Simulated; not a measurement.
# SnSiH4OF (SMILES [F][SnH][O][SiH3]) at UCCSD/def2-SVP (core potential)

What is the vertical ionisation energy of SnSiH4OF at UCCSD/def2-SVP (core potential)? 

The results are computed with an electronic-structure code.

106 further runs of the same task are left out: 3 that didn't finish, 103 set aside as unsound or not needed. Runs told in other sessions of the task aren't counted.

## (1) The system as given

The species is SnSiH4OF (8 atoms), meant as a doublet with charge 0. As SMILES, `[F][SnH][O][SiH3]`. The coordinates come from a PBE0-D4/def2-TZVP relaxation. This is one conformer, not always the lowest.

Bond lengths: F1–Sn2 1.929 Å, Sn2–O3 1.951 Å, O3–Si4 1.640 Å, Sn2–H5 1.742 Å, Si4–H6 1.486 Å, Si4–H7 1.486 Å, Si4–H8 1.489 Å. Angles: F1–Sn2–O3 102.1°, Sn2–O3–Si4 137.7°, F1–Sn2–H5 106.1°, O3–Sn2–H5 105.6°, O3–Si4–H6 108.6°, O3–Si4–H7 110.5°, O3–Si4–H8 111.0°, H6–Si4–H7 109.2°, H6–Si4–H8 108.8°, H7–Si4–H8 108.7°.

## (2) A single-point energy at UCCSD/def2-SVP (core potential)

input.yaml

```yaml
crystal:
  periodic: [false, false, false]
  atoms:
    - {symbol: F, position_ang: [-1.607300, 1.731700, 1.020300]}
    - {symbol: Sn, position_ang: [-0.420700, 1.874500, -0.493500]}
    - {symbol: O, position_ang: [0.210000, 0.039300, -0.694400]}
    - {symbol: Si, position_ang: [0.713800, -1.182700, 0.276900]}
    - {symbol: H, position_ang: [-1.435700, 2.176300, -1.877100]}
    - {symbol: H, position_ang: [1.729100, -1.982100, -0.456700]}
    - {symbol: H, position_ang: [-0.427200, -2.061300, 0.643600]}
    - {symbol: H, position_ang: [1.330300, -0.652900, 1.525000]}
basis:
  gaussian:
    orbitals: def2-SVP
accuracy: high
magnetization:
  spin_polarized: true
  initial_magnetization: 1
scf:
  omitted_lower_state_checks: [cluster_reference, increment]
correlation:
  method: ccsd
  frozen_orbitals: {F: 1, H: 0, O: 1, Si: 5, Sn: 4}
total_charge: 0
```

Run with:

```bash
dft run input.yaml --threads 1 --pin off --max-ram 3480MiB --events-out events.jsonl --progress --plain --runs-dir runs
```

Standard output:

```text
Warning: RAYON_NUM_THREADS=1 ignored (pool sized by the plan → 1); use --threads N
Functional definition: HF
  name "HF"
  exchange = exact_x
  correlation = 0
these checks for a lower state are left out or cut short: cluster_reference, increment
2096 factors; integrals over basis functions are off by at most 8.4e-9 eV
mean field evaluation 1: about -18464.3376 eV, gradient 3.2e1 eV
mean field evaluation 2: about -18464.4659 eV, gradient 3.2e1 eV
mean field evaluation 4: about -18468.9472 eV, gradient 2.5e0 eV
mean field evaluation 8: about -18469.0504 eV, gradient 1.6e-1 eV
mean field evaluation 16: about -18469.0513 eV, gradient 3.1e-6 eV
mean field -18469.05133646 eV, -678.7251178422 hartree, gradient 2.7e-8 eV, S^2 0.762986; 0 other end points of the search recorded, 0 dependent functions left out
11 core orbitals not correlated: weight in the atoms' cores, before any rotation towards them, 1.000 or more for the frozen orbitals, at most 0.000 for the correlated occupied ones
reference -18469.05133646 eV, -678.7251178422 hartree; 18, 17 occupied and 63, 64 virtual orbitals, 2096 factors
second order -15.40688069 eV of doubles, -0.00000000 eV of singles
cycle   1  -15.70354046 eV  change   -3.0e-1 eV  update   1.2e-1
cycle   2  -16.17478807 eV  change   -4.7e-1 eV  update   3.8e-2
cycle   3  -16.33722611 eV  change   -1.6e-1 eV  update   2.3e-2
cycle   4  -16.33725513 eV  change   -2.9e-5 eV  update   6.9e-3
cycle   5  -16.33289549 eV  change    4.4e-3 eV  update   3.9e-3
cycle   6  -16.33377915 eV  change   -8.8e-4 eV  update   1.6e-3
cycle   7  -16.33402081 eV  change   -2.4e-4 eV  update   7.7e-4
cycle   8  -16.33406857 eV  change   -4.8e-5 eV  update   3.1e-4
cycle   9  -16.33417784 eV  change   -1.1e-4 eV  update   1.3e-4
cycle  10  -16.33416165 eV  change    1.6e-5 eV  update   5.5e-5
cycle  11  -16.33414551 eV  change    1.6e-5 eV  update   2.4e-5
cycle  12  -16.33415595 eV  change   -1.0e-5 eV  update   1.2e-5
cycle  13  -16.33415841 eV  change   -2.5e-6 eV  update   5.0e-6
cycle  14  -16.33416123 eV  change   -2.8e-6 eV  update   2.4e-6
cycle  15  -16.33416282 eV  change   -1.6e-6 eV  update   1.1e-6
cycle  16  -16.33416261 eV  change    2.1e-7 eV  update   4.7e-7
cycle  17  -16.33416258 eV  change    2.8e-8 eV  update   2.3e-7
cycle  18  -16.33416258 eV  change    3.7e-9 eV  update   1.2e-7
cycle  19  -16.33416256 eV  change    1.6e-8 eV  update   6.6e-8
cycle  20  -16.33416255 eV  change    1.1e-8 eV  update   3.8e-8
cycle  21  -16.33416261 eV  change   -5.6e-8 eV  update   8.9e-8
cycle  22  -16.33416264 eV  change   -2.9e-8 eV  update   2.4e-8
cycle  23  -16.33416264 eV  change   -3.1e-9 eV  update   9.7e-9
cycle  24  -16.33416265 eV  change   -5.1e-9 eV  update   4.6e-9
cycle  25  -16.33416265 eV  change  -3.1e-10 eV  update   2.4e-9
Total energy: -18485.38549910 eV, -679.3253872478 hartree
Checks for a lower state left out: cluster_reference, increment
```

Wall time 1.8 min (1 thread of Arm Neoverse V1, shared host); peak memory 1.2 GiB.

## (3) The singlet cation at the same level

input.yaml: that of step 2 with these lines changed.

```diff
@@ -12,13 +12,6 @@
 basis:
-  gaussian:
-    orbitals: def2-SVP
+  gaussian: {orbitals: def2-SVP}
+total_charge: 1
+correlation: {method: ccsd, frozen_orbitals: {F: 1, H: 0, O: 1, Si: 5, Sn: 4}}
 accuracy: high
-magnetization:
-  spin_polarized: true
-  initial_magnetization: 1
-scf:
-  omitted_lower_state_checks: [cluster_reference, increment]
-correlation:
-  method: ccsd
-  frozen_orbitals: {F: 1, H: 0, O: 1, Si: 5, Sn: 4}
-total_charge: 0
+scf: {omitted_lower_state_checks: [cluster_reference, increment]}
```

Run with:

```bash
dft run input.yaml --threads 1 --pin off --max-ram 3480MiB --events-out events.jsonl --progress --plain --runs-dir runs
```

Standard output:

```text
Warning: RAYON_NUM_THREADS=1 ignored (pool sized by the plan → 1); use --threads N
[... 4 set-up lines as earlier in the session ...]
these checks for a lower state are left out or cut short: cluster_reference, increment
2092 factors; integrals over basis functions are off by at most 8.4e-9 eV
mean field evaluation 1: about -18449.1605 eV, gradient 7.1e1 eV
mean field evaluation 2: about -18449.2773 eV, gradient 7.1e1 eV
mean field evaluation 4: about -18459.4256 eV, gradient 6.4e0 eV
mean field evaluation 8: about -18459.5988 eV, gradient 7.5e-1 eV
mean field evaluation 16: about -18459.6031 eV, gradient 3.4e-6 eV
mean field -18459.60307623 eV, -678.3779006831 hartree, gradient 4.6e-8 eV, S^2 0.000000; 0 other end points of the search recorded, 0 dependent functions left out
11 core orbitals not correlated: weight in the atoms' cores, before any rotation towards them, 1.000 or more for the frozen orbitals, at most 0.000 for the correlated occupied ones
reference -18459.60307623 eV, -678.3779006831 hartree; 17, 17 occupied and 64, 64 virtual orbitals, 2092 factors
second order -15.80655901 eV of doubles, -0.00000000 eV of singles
cycle   1  -15.85805778 eV  change   -5.1e-2 eV  update   1.6e-1
cycle   2  -16.42061619 eV  change   -5.6e-1 eV  update   6.5e-2
cycle   3  -16.65536162 eV  change   -2.3e-1 eV  update   4.2e-2
cycle   4  -16.66619967 eV  change   -1.1e-2 eV  update   1.7e-2
cycle   5  -16.64880501 eV  change    1.7e-2 eV  update   1.1e-2
cycle   6  -16.65183988 eV  change   -3.0e-3 eV  update   5.9e-3
cycle   7  -16.65539441 eV  change   -3.6e-3 eV  update   3.1e-3
cycle   8  -16.65487059 eV  change    5.2e-4 eV  update   1.4e-3
cycle   9  -16.65488297 eV  change   -1.2e-5 eV  update   7.7e-4
cycle  10  -16.65581308 eV  change   -9.3e-4 eV  update   4.4e-4
cycle  11  -16.65529783 eV  change    5.2e-4 eV  update   2.7e-4
cycle  12  -16.65514181 eV  change    1.6e-4 eV  update   1.6e-4
cycle  13  -16.65525029 eV  change   -1.1e-4 eV  update   8.9e-5
cycle  14  -16.65520193 eV  change    4.8e-5 eV  update   5.1e-5
cycle  15  -16.65526261 eV  change   -6.1e-5 eV  update   3.2e-5
cycle  16  -16.65528448 eV  change   -2.2e-5 eV  update   1.7e-5
cycle  17  -16.65527810 eV  change    6.4e-6 eV  update   7.9e-6
cycle  18  -16.65527117 eV  change    6.9e-6 eV  update   4.4e-6
cycle  19  -16.65526973 eV  change    1.4e-6 eV  update   2.2e-6
cycle  20  -16.65526981 eV  change   -8.9e-8 eV  update   1.1e-6
cycle  21  -16.65526987 eV  change   -5.4e-8 eV  update   6.3e-7
cycle  22  -16.65527040 eV  change   -5.3e-7 eV  update   3.3e-7
cycle  23  -16.65527066 eV  change   -2.6e-7 eV  update   1.4e-7
cycle  24  -16.65527066 eV  change    7.1e-9 eV  update   7.5e-8
cycle  25  -16.65527068 eV  change   -2.3e-8 eV  update   4.7e-8
cycle  26  -16.65527074 eV  change   -6.0e-8 eV  update   1.5e-7
cycle  27  -16.65527077 eV  change   -2.9e-8 eV  update   5.4e-8
cycle  28  -16.65527073 eV  change    3.5e-8 eV  update   2.8e-8
cycle  29  -16.65527073 eV  change    7.8e-9 eV  update   2.0e-8
cycle  30  -16.65527071 eV  change    1.2e-8 eV  update   1.1e-8
cycle  31  -16.65527071 eV  change    4.2e-9 eV  update   6.2e-9
cycle  32  -16.65527071 eV  change  -3.4e-10 eV  update   3.1e-9
Total energy: -18476.25834694 eV, -678.9899705924 hartree
Checks for a lower state left out: cluster_reference, increment
```

It took 40 s on 1 thread of Arm Neoverse V1, shared host; peak memory 0.58 GiB.

## (4) Results

Level: UCCSD/def2-SVP (core potential), 11 core orbitals frozen.

| quantity | value |
| --- | --- |
| doublet SnSiH4OF: total energy | -679.32539 Eh |
| doublet SnSiH4OF: correlation energy (11 core orbitals frozen) | -600.3 mEh |
| doublet SnSiH4OF: ⟨S²⟩ of the reference determinant | 0.763 |
| doublet SnSiH4OF: T1 diagnostic | 0.015 |
| singlet cation: total energy | -678.98997 Eh |
| singlet cation: correlation energy (11 core orbitals frozen) | -612.1 mEh |
| singlet cation: T1 diagnostic | 0.025 |
| vertical ionisation energy (to the singlet cation) | 9.127 eV |

In words: The vertical ionisation energy comes to 9.13 eV (210 kcal/mol). Only the singlet of the ionised species was computed; a triplet could lie lower. The T1 diagnostic (singlet cation) of 0.025 is above the customary mark for such species, so a single reference may not serve.
